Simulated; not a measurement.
# GaH2O (SMILES [O][GaH2]) at 6 levels

Wanted: a comparison of 6 runs (UHF/STO-3G, U-revPBE/STO-3G, UB3LYP/STO-3G, UBLYP/STO-3G, UPBE/STO-3G, USVWN5/STO-3G) of GaH2O. 

The results are computed with an electronic-structure code.

64 further runs of the same task are left out: 34 that didn't finish, 30 set aside as unsound or not needed.

## Step 1: The system as given

The species is GaH2O (4 atoms), meant as a doublet with charge 0. SMILES: `[O][GaH2]`. The Ga2–O1 distance was set to 3.589 Å, away from the relaxed value. At this shape a bond of the SMILES string is far longer than usual.

Bond lengths: Ga2–H3 1.556 Å, Ga2–H4 1.556 Å. Angles: H3–Ga2–H4 130.2°.

## Step 2: A single-point energy at UHF/STO-3G (run 1)

File input.yaml:

```yaml
crystal:
  periodic: [false, false, false]
  atoms:
    - {symbol: O, position_ang: [-1.850207, -1.008704, 2.745111]}
    - {symbol: Ga, position_ang: [0.078800, 0.019500, -0.100900]}
    - {symbol: H, position_ang: [-0.675200, -0.040800, -1.460300]}
    - {symbol: H, position_ang: [1.537600, 0.455600, 0.218700]}
basis:
  gaussian: {orbitals: STO-3G}
magnetization: {spin_polarized: true, initial_magnetization: 1}
hamiltonian: {xc: hf}
accuracy: high
```

The run is started by

```sh
$ dft run input.yaml --threads 1 --pin off --max-ram 2610MiB --events-out events.jsonl --progress --plain --runs-dir runs
```

The log of the run:

```text
Warning: RAYON_NUM_THREADS=1 ignored (pool sized by the plan → 1); use --threads N
Functional definition: HF
  name "HF"
  exchange = exact_x
  correlation = 0
316 factors; integrals over basis functions are off by at most 2.4e-8 eV
mean field evaluation 1: about -53713.5895 eV, gradient 3.5e1 eV
mean field evaluation 2: about -53713.5997 eV, gradient 3.5e1 eV
mean field evaluation 4: about -53727.9294 eV, gradient 3.2e1 eV
mean field evaluation 8: about -53760.3066 eV, gradient 8.5e0 eV
mean field evaluation 16: about -53763.5509 eV, gradient 3.9e0 eV
mean field evaluation 32: about -53765.2635 eV, gradient 5.0e-6 eV
mean field evaluation 64: about -53766.9884 eV, gradient 3.3e-3 eV
mean field evaluation 96: about -53766.9776 eV, gradient 2.2e-2 eV
mean field evaluation 128: about -53767.0550 eV, gradient 1.3e0 eV
mean field evaluation 160: about -53766.9661 eV, gradient 6.5e-2 eV
mean field evaluation 192: about -53765.9885 eV, gradient 5.3e-1 eV
mean field evaluation 224: about -53766.0697 eV, gradient 3.9e-2 eV
mean field evaluation 256: about -53765.6236 eV, gradient 2.2e0 eV
mean field evaluation 288: about -53764.8422 eV, gradient 4.1e0 eV
mean field evaluation 320: about -53765.6320 eV, gradient 6.3e-1 eV
mean field evaluation 352: about -53764.2674 eV, gradient 2.1e0 eV
mean field evaluation 384: about -53767.1587 eV, gradient 9.6e-4 eV
mean field evaluation 416: about -53767.1495 eV, gradient 4.6e-2 eV
mean field evaluation 448: about -53766.9130 eV, gradient 2.2e0 eV
mean field evaluation 480: about -53721.7779 eV, gradient 1.6e1 eV
mean field evaluation 512: about -53765.2403 eV, gradient 1.5e-1 eV
mean field evaluation 544: about -53766.9873 eV, gradient 1.3e-4 eV
mean field -53767.15919765 eV, -1975.9066558243 hartree, gradient 4.3e-8 eV, S^2 2.757950; 11 other end points of the search recorded, 0 dependent functions left out
reference -53767.15919765 eV, -1975.9066558243 hartree; 21, 20 occupied and 4, 5 virtual orbitals, 316 factors
Total energy: -53767.15919765 eV, -1975.9066558243 hartree
```

Run time: 3.6 s. Hardware: 1 thread of Arm Neoverse V2, shared host.

## Step 3: A single-point energy at U-revPBE/STO-3G (run 2)

File molecule.yaml:

```yaml
basis:
  gaussian: {orbitals: STO-3G}
crystal:
  periodic: [false, false, false]
  atoms:
    - {symbol: O, position_ang: [-1.850207, -1.008704, 2.745111]}
    - {symbol: Ga, position_ang: [0.078800, 0.019500, -0.100900]}
    - {symbol: H, position_ang: [-0.675200, -0.040800, -1.460300]}
    - {symbol: H, position_ang: [1.537600, 0.455600, 0.218700]}
magnetization: {spin_polarized: true, initial_magnetization: 1}
hamiltonian: {xc: {name: revPBE}}
accuracy: high
```

The run is started by

```sh
$ dft run molecule.yaml --threads 1 --pin off --max-ram 2610MiB --events-out events.jsonl --progress --plain --runs-dir runs
```

The log of the run:

```text
Warning: RAYON_NUM_THREADS=1 ignored (pool sized by the plan → 1); use --threads N
Functional definition: revPBE
  name "revPBE"
  parameter kappa = 1.245
  parameter beta = 0.06672455060314922
  exchange = pbe_x(kappa = kappa, mu = beta*pi^2/3)
  correlation = pbe_c(beta = beta)
316 factors; integrals over basis functions are off by at most 2.4e-8 eV
mean field evaluation 1: about -52974.9074 eV, gradient 1.9e2 eV
mean field evaluation 2: about -53321.2488 eV, gradient 2.1e1 eV
mean field evaluation 4: about -53682.1449 eV, gradient 4.3e1 eV
mean field evaluation 8: about -53752.6022 eV, gradient 1.7e1 eV
mean field evaluation 16: about -53800.3082 eV, gradient 2.4e0 eV
mean field evaluation 32: about -53802.3701 eV, gradient 2.9e-2 eV
mean field evaluation 64: about -53802.1394 eV, gradient 4.1e0 eV
mean field evaluation 96: about -53787.4348 eV, gradient 1.8e1 eV
mean field evaluation 128: about -53802.3694 eV, gradient 1.2e-2 eV
mean field evaluation 160: about -53802.3660 eV, gradient 2.1e-1 eV
mean field evaluation 192: about -53802.1620 eV, gradient 1.8e0 eV
mean field evaluation 224: about -53802.2483 eV, gradient 9.5e-2 eV
mean field evaluation 256: about -53802.9172 eV, gradient 5.4e-3 eV
mean field evaluation 288: about -53794.8921 eV, gradient 2.6e1 eV
mean field evaluation 320: about -53802.8089 eV, gradient 1.4e0 eV
mean field evaluation 352: about -53802.9031 eV, gradient 2.0e-1 eV
mean field evaluation 384: about -53802.8981 eV, gradient 9.6e-2 eV
mean field evaluation 416: about -53802.9168 eV, gradient 8.0e-3 eV
mean field evaluation 448: about -53802.9172 eV, gradient 4.2e-3 eV
mean field -53802.91722302 eV, -1977.2207390189 hartree, gradient 2.2e-8 eV, S^2 2.187854; 21 other end points of the search recorded, 0 dependent functions left out
reference -53802.91722530 eV, -1977.2207391026 hartree; 21, 20 occupied and 4, 5 virtual orbitals, 316 factors
Total energy: -53802.91722530 eV, -1977.2207391026 hartree
```

It took 59 s on 1 thread of Arm Neoverse V2, shared host; peak memory 0.12 GiB.

Runs 3 to 4 aren't shown in full; the table further down has their settings and results.

## Step 4: A single-point energy at UPBE/STO-3G (run 5)

File job.yaml:

```yaml
crystal:
  periodic: [false, false, false]
  atoms:
    - symbol: O
      position_ang: [-1.850207, -1.008704, 2.745111]
    - symbol: Ga
      position_ang: [0.078800, 0.019500, -0.100900]
    - symbol: H
      position_ang: [-0.675200, -0.040800, -1.460300]
    - symbol: H
      position_ang: [1.537600, 0.455600, 0.218700]
basis:
  gaussian: {orbitals: STO-3G}
total_charge: 0
magnetization: {spin_polarized: true, initial_magnetization: 1}
hamiltonian: {xc: {name: PBE}}
accuracy: high
```

The run is started by

```sh
$ dft run job.yaml --threads 1 --pin off --max-ram 2610MiB --events-out events.jsonl --progress --plain --runs-dir runs
```

The log of the run:

```text
Warning: RAYON_NUM_THREADS=1 ignored (pool sized by the plan → 1); use --threads N
Functional definition: PBE
  name "PBE"
  parameter kappa = 0.804
[... 3 set-up lines as earlier in the session ...]
316 factors; integrals over basis functions are off by at most 2.4e-8 eV
mean field evaluation 1: about -52967.7284 eV, gradient 1.9e2 eV
mean field evaluation 2: about -53313.8895 eV, gradient 2.2e1 eV
mean field evaluation 4: about -53703.0794 eV, gradient 4.8e1 eV
mean field evaluation 8: about -53703.0795 eV, gradient 4.8e1 eV
mean field evaluation 16: about -53794.3723 eV, gradient 2.1e0 eV
mean field evaluation 32: about -53791.3691 eV, gradient 2.0e1 eV
mean field evaluation 64: about -53790.2968 eV, gradient 3.4e1 eV
mean field evaluation 96: about -53795.5735 eV, gradient 5.3e-5 eV
mean field evaluation 128: about -53773.1186 eV, gradient 5.5e1 eV
mean field evaluation 160: about -53795.5735 eV, gradient 5.1e-4 eV
mean field evaluation 192: about -53795.4036 eV, gradient 3.4e0 eV
mean field evaluation 224: about -53794.4073 eV, gradient 2.3e0 eV
mean field evaluation 256: about -53795.3998 eV, gradient 8.2e-1 eV
mean field evaluation 288: about -53795.5480 eV, gradient 5.8e-1 eV
mean field evaluation 320: about -53795.4993 eV, gradient 7.1e-1 eV
mean field evaluation 352: about -53795.5631 eV, gradient 1.0e-1 eV
mean field -53795.57350721 eV, -1976.9508624406 hartree, gradient 1.9e-8 eV, S^2 2.162516; 11 other end points of the search recorded, 0 dependent functions left out
reference -53795.57350904 eV, -1976.9508625078 hartree; 21, 20 occupied and 4, 5 virtual orbitals, 316 factors
Total energy: -53795.57350904 eV, -1976.9508625078 hartree
```

Wall time 70 s (1 thread of Arm Neoverse V2, shared host); peak memory 0.12 GiB.

## Step 5: The energy at USVWN5/STO-3G (run 6)

File molecule.yaml:

```yaml
crystal:
  periodic: [false, false, false]
  atoms:
    - symbol: O
      position_ang: [-1.850207, -1.008704, 2.745111]
    - symbol: Ga
      position_ang: [0.078800, 0.019500, -0.100900]
    - symbol: H
      position_ang: [-0.675200, -0.040800, -1.460300]
    - symbol: H
      position_ang: [1.537600, 0.455600, 0.218700]
basis:
  gaussian:
    orbitals: STO-3G
magnetization:
  spin_polarized: true
  initial_magnetization: 1
hamiltonian:
  xc: {name: SVWN5}
accuracy: high
```

The run is started by

```sh
$ dft run molecule.yaml --threads 1 --pin off --max-ram 2610MiB --events-out events.jsonl --progress --plain --runs-dir runs
```

The log of the run:

```text
Warning: RAYON_NUM_THREADS=1 ignored (pool sized by the plan → 1); use --threads N
Functional definition: SVWN5
  name "SVWN5"
  exchange = slater_x
  correlation = vwn5_c
316 factors; integrals over basis functions are off by at most 2.4e-8 eV
mean field evaluation 1: about -52876.7052 eV, gradient 2.0e2 eV
mean field evaluation 2: about -53222.9550 eV, gradient 2.3e1 eV
mean field evaluation 4: about -53634.4545 eV, gradient 3.5e1 eV
mean field evaluation 8: about -53653.0912 eV, gradient 1.9e1 eV
mean field evaluation 16: about -53702.1980 eV, gradient 1.7e0 eV
mean field evaluation 32: about -53703.3256 eV, gradient 7.8e-2 eV
mean field evaluation 64: about -53679.4553 eV, gradient 5.6e1 eV
mean field evaluation 96: about -53702.6239 eV, gradient 7.1e0 eV
mean field evaluation 128: about -53703.3109 eV, gradient 2.4e-1 eV
mean field evaluation 160: about -53677.5215 eV, gradient 5.2e1 eV
mean field evaluation 192: about -53703.2371 eV, gradient 1.5e0 eV
mean field evaluation 224: about -53703.2961 eV, gradient 9.0e-1 eV
mean field -53703.32762745 eV, -1973.5608888860 hartree, gradient 3.7e-8 eV, S^2 2.034738; 10 other end points of the search recorded, 0 dependent functions left out
reference -53703.32762915 eV, -1973.5608889482 hartree; 21, 20 occupied and 4, 5 virtual orbitals, 316 factors
Total energy: -53703.32762915 eV, -1973.5608889482 hartree
```

Run time: 6.3 s. Hardware: 1 thread of Arm Neoverse V2, shared host; peak memory 0.1 GiB.

## Step 6: All runs side by side

```
run            level   energy (Eh)   ⟨S²⟩  wall time
  1       UHF/STO-3G  -1975.906656  2.758      3.6 s
  2  U-revPBE/STO-3G  -1977.220739  2.188       59 s
  3    UB3LYP/STO-3G  -1977.382115  2.038       75 s
  4     UBLYP/STO-3G  -1977.288244  2.085       29 s
  5      UPBE/STO-3G  -1976.950863  2.163       70 s
  6    USVWN5/STO-3G  -1973.560889  2.035      6.3 s
```

## Step 7: What came out

```
           quantity           value
run 6: total energy  -1973.56089 Eh
        run 6: ⟨S²⟩           2.035
```

What this shows: Totals of different functionals can't be ranked against each other. In runs 1, 2, 3, 4, 5, 6 the basis is minimal, so the values are rough. Spin contamination of the reference: run 1 ⟨S²⟩ = 2.76, run 2 ⟨S²⟩ = 2.19, run 5 ⟨S²⟩ = 2.16, run 4 ⟨S²⟩ = 2.08, run 3 ⟨S²⟩ = 2.04, run 6 ⟨S²⟩ = 2.03. Where it is this large, the reference is a mixture of spin states, and values that rest on it are in doubt. All runs together took 4.1 min, the longest 75 s.
